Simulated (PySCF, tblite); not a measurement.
**C₄H₈BrFSi: geometry, infrared bands and NMR shifts**

Aim: predict the infrared bands and NMR shifts of C₄H₈BrFSi (`F[Si@@H](Br)C1CCC1`).

Programs: tblite 0.8.0 and PySCF 2.14.0, with density-fitted response routines of our own. Each step states its level of theory. These are calculated values for one molecule in the gas phase, unless marked as measured. Atoms count from 0, in the outputs and in this text.

## 1. The starting structure

15 atoms, charge 0, multiplicity 1; geometry from: force field or distance geometry start.

Bonds of the start (Å): F0–Si1 1.60, Si1–Br2 2.21, Si1–C3 1.90, C3–C4 1.53, C4–C5 1.54, C5–C6 1.55, C6–C3 1.55, Si1–H7 1.50, C3–H8 1.10, C4–H9 1.10, C4–H10 1.10, C5–H11 1.09, C5–H12 1.10, C6–H13 1.09, C6–H14 1.09.

## 2. Relaxing the molecule with GFN2-xTB

What the job is given:

```
{"job": {"kind": "relax", "xc": "GFN2-xTB", "basis": "xTB"}, "charge": 0, "multiplicity": 1}
F      1.847500    -1.607400    -1.099100
Si     2.032000    -0.337600    -0.139700
Br     3.208700     1.205400    -1.194400
C      0.327200     0.368600     0.323800
C     -0.650200     0.617200    -0.833200
C     -1.784900     0.157900     0.102100
C     -0.709100    -0.656600     0.855900
H      2.791900    -0.764700     1.083300
H      0.437900     1.228400     0.994000
H     -0.724500     1.654800    -1.176600
H     -0.532400    -0.033600    -1.717200
H     -2.586700    -0.422600    -0.357000
H     -2.222400     0.970700     0.708800
H     -0.827900    -0.696500     1.943300
H     -0.611600    -1.676000     0.484100
```

Launch:

```
OMP_NUM_THREADS=1 python probes_run.py task.json out
```

This one command runs all jobs of the session in turn.

Log:

```text
step      E/eV     max force
  0    -633.37820    1.517
  1    -633.46421    0.589
  2    -633.50687    0.514
  3    -633.52323    0.324
  4    -633.53061    0.239
  5    -633.53299    0.149
  6    -633.53510    0.141
  7    -633.53765    0.203
  8    -633.54036    0.185
  9    -633.54260    0.125
 10    -633.54422    0.107
 11    -633.54547    0.115
 12    -633.54654    0.106
 13    -633.54735    0.080
 14    -633.54807    0.080
 15    -633.54901    0.088
 16    -633.55028    0.113
 17    -633.55180    0.106
 18    -633.55343    0.136
 19    -633.55519    0.126
 20    -633.55718    0.143
 21    -633.55929    0.132
 22    -633.56118    0.096
 23    -633.56282    0.092
 24    -633.56450    0.145
 25    -633.56612    0.154
 26    -633.56725    0.092
 27    -633.56788    0.059
 28    -633.56838    0.066
 29    -633.56900    0.090
 30    -633.56963    0.093
 31    -633.57012    0.058
 32    -633.57048    0.055
 33    -633.57088    0.062
 34    -633.57138    0.067
 35    -633.57185    0.068
 36    -633.57215    0.047
 37    -633.57235    0.039
 38    -633.57257    0.051
 39    -633.57283    0.053
 40    -633.57306    0.052
 41    -633.57323    0.039
 42    -633.57337    0.039
 43    -633.57353    0.046
 44    -633.57376    0.037
 45    -633.57385    0.024
 46    -633.57393    0.026
 47    -633.57400    0.024
 48    -633.57411    0.034
 49    -633.57420    0.031
 50    -633.57427    0.018
 51    -633.57431    0.018
 52    -633.57435    0.021
 53    -633.57440    0.024
 54    -633.57446    0.019
 55    -633.57450    0.015
 56    -633.57452    0.011
 57    -633.57453    0.010
```

Relaxation path: (not every step is listed)

```csv
step,energy from step 0 (eV),largest force (eV/Å)
0,0.0000,1.5169
1,-0.0860,0.5887
2,-0.1287,0.5140
3,-0.1450,0.3241
4,-0.1524,0.2385
5,-0.1548,0.1490
6,-0.1569,0.1414
7,-0.1594,0.2029
8,-0.1622,0.1848
12,-0.1683,0.1056
16,-0.1721,0.1131
20,-0.1790,0.1432
24,-0.1863,0.1450
28,-0.1902,0.0659
32,-0.1923,0.0548
36,-0.1939,0.0466
40,-0.1949,0.0518
44,-0.1956,0.0369
48,-0.1959,0.0338
52,-0.1961,0.0212
53,-0.1962,0.0242
54,-0.1963,0.0191
55,-0.1963,0.0149
56,-0.1963,0.0110
57,-0.1963,0.0100
```

Distances of close pairs at the start and the end, largest changes first:

```csv
bond,before (Å),after (Å),change (Å)
Si1–H7,1.502,1.445,-0.057
Si1–C3,1.903,1.882,-0.021
C5–H12,1.105,1.088,-0.016
C4–H10,1.104,1.090,-0.014
C3–C4,1.535,1.547,+0.012
C5–C6,1.546,1.535,-0.011
C3–C6,1.552,1.543,-0.009
C4–H9,1.095,1.088,-0.007
```

The end geometry stands in the next job.

## 3. Infrared spectrum with GFN2-xTB

What the job is given:

```
{"job": {"kind": "ir", "xc": "GFN2-xTB", "basis": "xTB"}, "charge": 0, "multiplicity": 1}
F      1.709207    -1.590123    -1.134204
Si     1.996299    -0.378331    -0.121270
Br     3.153263     1.081387    -1.302713
C      0.343915     0.374763     0.371755
C     -0.635605     0.725765    -0.773055
C     -1.765580     0.044844     0.010469
C     -0.725634    -0.571009     0.956448
H      2.846072    -0.925564     0.911675
H      0.487761     1.237476     1.025558
H     -0.758101     1.786570    -0.981789
H     -0.408429     0.211193    -1.706177
H     -2.375287    -0.659806    -0.550557
H     -2.419111     0.757008     0.510513
H     -0.918799    -0.465207     2.022410
H     -0.534386    -1.620977     0.739024
```

Log:

```text
mode    cm-1     km/mol
  1      21.7      1.30
  2      69.0      0.87
  3      88.2      4.50
  4     148.4      7.96
  5     168.3     17.00
  6     241.8      4.98
  7     359.8     53.56
  8     449.3     25.98
  9     569.8      0.77
 10     652.3    307.70
 11     656.3    152.73
 12     761.5     32.88
 13     819.8      7.55
 14     823.4    114.31
 15     856.7     84.09
 16     995.5      1.26
 17    1004.3     12.20
 18    1035.9      1.85
 19    1050.9     10.62
 20    1060.2     12.75
 21    1113.4     16.50
 22    1183.6      1.25
 23    1194.1      3.46
 24    1227.4      1.27
 25    1247.5      3.85
 26    1259.3      0.78
 27    1264.7      1.46
 28    1291.8      3.96
 29    1476.0      0.19
 30    1481.9      0.02
 31    1497.2      0.21
 32    2414.4    234.15
 33    2956.7     26.74
 34    2991.6     19.39
 35    2994.9      0.34
 36    3009.1     21.88
 37    3013.3     65.44
 38    3018.9     78.09
 39    3020.9     44.13
```

The strongest bands and the atoms that carry them (share of the mass-weighted mode):

```csv
cm⁻¹,km/mol,atoms
360,53.6,"Si1 47 %, C3 15 %, C4 11 %"
652,307.7,"H7 73 %, Si1 13 %"
656,152.7,H7 85 %
823,114.3,"F0 37 %, Si1 25 %"
857,84.1,"Si1 18 %, F0 14 %, C6 13 %, C4 13 %"
2414,234.2,H7 97 %
3013,65.4,"H9 43 %, H10 22 %, H12 16 %, H13 11 %"
3019,78.1,"H11 51 %, H9 24 %"
```

## 4. Nuclear shieldings: PBE0/pcSseg-1

The job, as its differences from that of step 3:

```diff
@@ -1,2 +1,2 @@
-{"job": {"kind": "ir", "xc": "GFN2-xTB", "basis": "xTB"}, "charge": 0, "multiplicity": 1}
+{"job": {"kind": "nmr", "xc": "PBE0", "basis": "pcSseg-1"}, "charge": 0, "multiplicity": 1}
 F      1.709207    -1.590123    -1.134204
```

Level: GIAO PBE0/pcSseg-1 NMR shielding, non-relativistic, gas phase.

Log:

```text
coarse grid: 59544 points
cycle   1  E = -3119.7235480824  dE = -4.332e-01  |g| = 9.004e-01  |ddm| = 3.611e+00
cycle   2  E = -3119.6569358831  dE =  6.661e-02  |g| = 9.591e-01  |ddm| = 1.176e+00
cycle   3  E = -3119.7958094972  dE = -1.389e-01  |g| = 2.236e-01  |ddm| = 8.460e-01
cycle   4  E = -3119.8028918609  dE = -7.082e-03  |g| = 3.882e-02  |ddm| = 1.519e-01
cycle   5  E = -3119.8030801493  dE = -1.883e-04  |g| = 1.408e-02  |ddm| = 3.944e-02
cycle   6  E = -3119.8031252230  dE = -4.507e-05  |g| = 2.209e-03  |ddm| = 1.367e-02
cycle   7  E = -3119.8031261048  dE = -8.818e-07  |g| = 6.300e-04  |ddm| = 2.628e-03
final grid: 124416 points
cycle   8  E = -3119.8031309709  dE = -4.011e-08  |g| = 6.576e-04  |ddm| = 2.183e-03
cycle   9  E = -3119.8031309221  dE =  4.884e-08  |g| = 7.766e-04  |ddm| = 1.649e-03
cycle  10  E = -3119.8031310931  dE = -1.710e-07  |g| = 8.894e-05  |ddm| = 9.108e-04
cycle  11  E = -3119.8031310944  dE = -1.304e-09  |g| = 8.120e-06  |ddm| = 7.831e-05
cycle  12  E = -3119.8031310944  dE = -1.000e-11  |g| = 5.220e-06  |ddm| = 1.378e-05
converged SCF energy = -3119.8031310944

GIAO shielding tensors (ppm)
atom      isotropic    diamagn.    paramagn.     s11        s22        s33       span
  0 F      350.160     469.535    -119.374    307.852    341.794    400.835     92.983
  1 Si     330.663     876.094    -545.430    299.527    330.998    361.466     61.939
  2 Br    2578.538    3125.160    -546.622   2217.019   2652.522   2866.074    649.055
  3 C      160.325     255.854     -95.529    144.251    162.279    174.446     30.194
  4 C      164.965     248.339     -83.373    146.089    164.706    184.101     38.011
  5 C      165.217     250.049     -84.832    150.982    165.338    179.331     28.349
  6 C      165.607     248.671     -83.064    148.136    166.660    182.025     33.889
  7 H       26.094      27.081      -0.986     22.042     23.945     32.297     10.255
  8 H       29.510      32.315      -2.805     26.112     29.733     32.685      6.573
  9 H       29.510      30.675      -1.165     25.153     27.889     35.487     10.334
 10 H       29.149      31.196      -2.047     25.462     29.925     32.060      6.598
 11 H       29.632      29.864      -0.232     25.880     26.385     36.632     10.752
 12 H       29.352      30.287      -0.936     26.235     26.843     34.977      8.742
 13 H       29.677      30.364      -0.687     25.977     26.524     36.531     10.554
 14 H       29.411      31.043      -1.632     25.816     28.872     33.546      7.730
```

Run time: 61 s. Hardware: 1 thread of Arm Neoverse N1, shared host; peak memory 0.99 GiB.

The references, computed at this level on geometries of the same kind, shield at (ppm): 1H TMS 31.72, 13C TMS 186.9, 29Si TMS 349.2, 19F CFCl3 170.9, 79Br HBr 2622. Their shielding less the atom's gives the shift. The references are single molecules in the gas phase, so shifts against H2O, NH3, PH3, H3PO4 or CFCl3 are not on the usual liquid scales and can be off by tens of ppm.

```csv
atoms,environment,σ (ppm),δ (ppm),δ scaled to CDCl3
C3,sp3 CH bonded to Si,160.3,26.6,24.0
C4,sp3 CH2 in a ring,165.0,22.0,19.5
C5,sp3 CH2 in a ring,165.2,21.7,19.3
C6,sp3 CH2 in a ring,165.6,21.3,18.9
H7,"hydrogen on a silicon bonded to C, Br, F",26.09,5.62,–
H10,hydrogen on an sp3 CH2 in a ring,29.15,2.57,2.53
H12,hydrogen on an sp3 CH2 in a ring,29.35,2.37,2.34
H14,hydrogen on an sp3 CH2 in a ring,29.41,2.31,2.28
H9,hydrogen on an sp3 CH2 in a ring,29.51,2.21,2.19
H8,hydrogen on an sp3 CH bonded to Si,29.51,2.21,2.19
H11,hydrogen on an sp3 CH2 in a ring,29.63,2.08,2.07
H13,hydrogen on an sp3 CH2 in a ring,29.68,2.04,2.03
F0,fluorine bonded to Si,350.2,-179.2,–
Si1,"silicon bonded to C, Br, F, H",330.7,18.5,–
Br2,bromine bonded to Si,2579,44,–
```

The scaled column applies a straight-line fit of computed shieldings to shifts measured in CDCl3, with any fitted terms for Cl, Br or S neighbours, and one for carbons that bear F (root-mean-square error 0.16 ppm for H, 1.9 ppm for C).

Charges from the same density, by scheme (e):

```csv
atoms,Mulliken,IAO,Hirshfeld,ESP fit
F0,-0.41,-0.53,-0.20,-0.15
Si1,1.13,1.14,0.41,0.06
Br2,-0.38,-0.26,-0.11,-0.11
C3,-0.59,-0.42,-0.12,0.00
C4,-0.17,-0.25,-0.07,-0.09
C5,-0.22,-0.26,-0.07,-0.14
C6,-0.18,-0.26,-0.07,-0.09
```

Mayer bond orders: F0–Si1 0.93, Si1–Br2 0.93, Si1–C3 0.89, C3–C4 1.01, C4–C5 1.04, C5–C6 1.05, C6–C3 1.00.

Ring of atoms C3, C4, C5, C6: NICS(0) 0.8, NICS(1) 0.2, NICS(1)zz 5.4 ppm (means of both faces).

## 5. Summary of results

| quantity | value |
| --- | --- |
| strongest single infrared mode (GFN2-xTB) | 652 cm⁻¹, 308 km/mol |
| zero-point energy (GFN2-xTB) | 70.7 kcal/mol |
| 13C shifts against TMS (PBE0/pcSseg-1) | 26.6, 22.0, 21.7, 21.3 ppm |
| 1H shifts against TMS (PBE0/pcSseg-1) | 5.62, 2.57, 2.37, 2.31, 2.21, 2.21, 2.08, 2.04 ppm |
| 19F shifts against CFCl3 (PBE0/pcSseg-1) | -179.2 ppm |
| 29Si shifts against TMS (PBE0/pcSseg-1) | 18.5 ppm |
| 79Br shifts against HBr (PBE0/pcSseg-1) | 44 ppm |

In words: The optimisation took 57 steps and gained 0.196 eV; among the close pairs (by a distance rule), Si1–H7 changed most, from 1.502 to 1.445 Å. No mode is imaginary among the 39: a minimum at this level. The strongest single mode, at 652 cm⁻¹, moves mainly H7. Unscaled tight-binding wavenumbers are off by several per cent, some by more. Its intensities can rank the bands wrongly. At PBE0/pcSseg-1: Shielding is most anisotropic at Br2 (span 649 ppm, paramagnetic term -547 ppm). Spin-orbit coupling is left out, which matters for shieldings and couplings at and beside the heavy atoms.
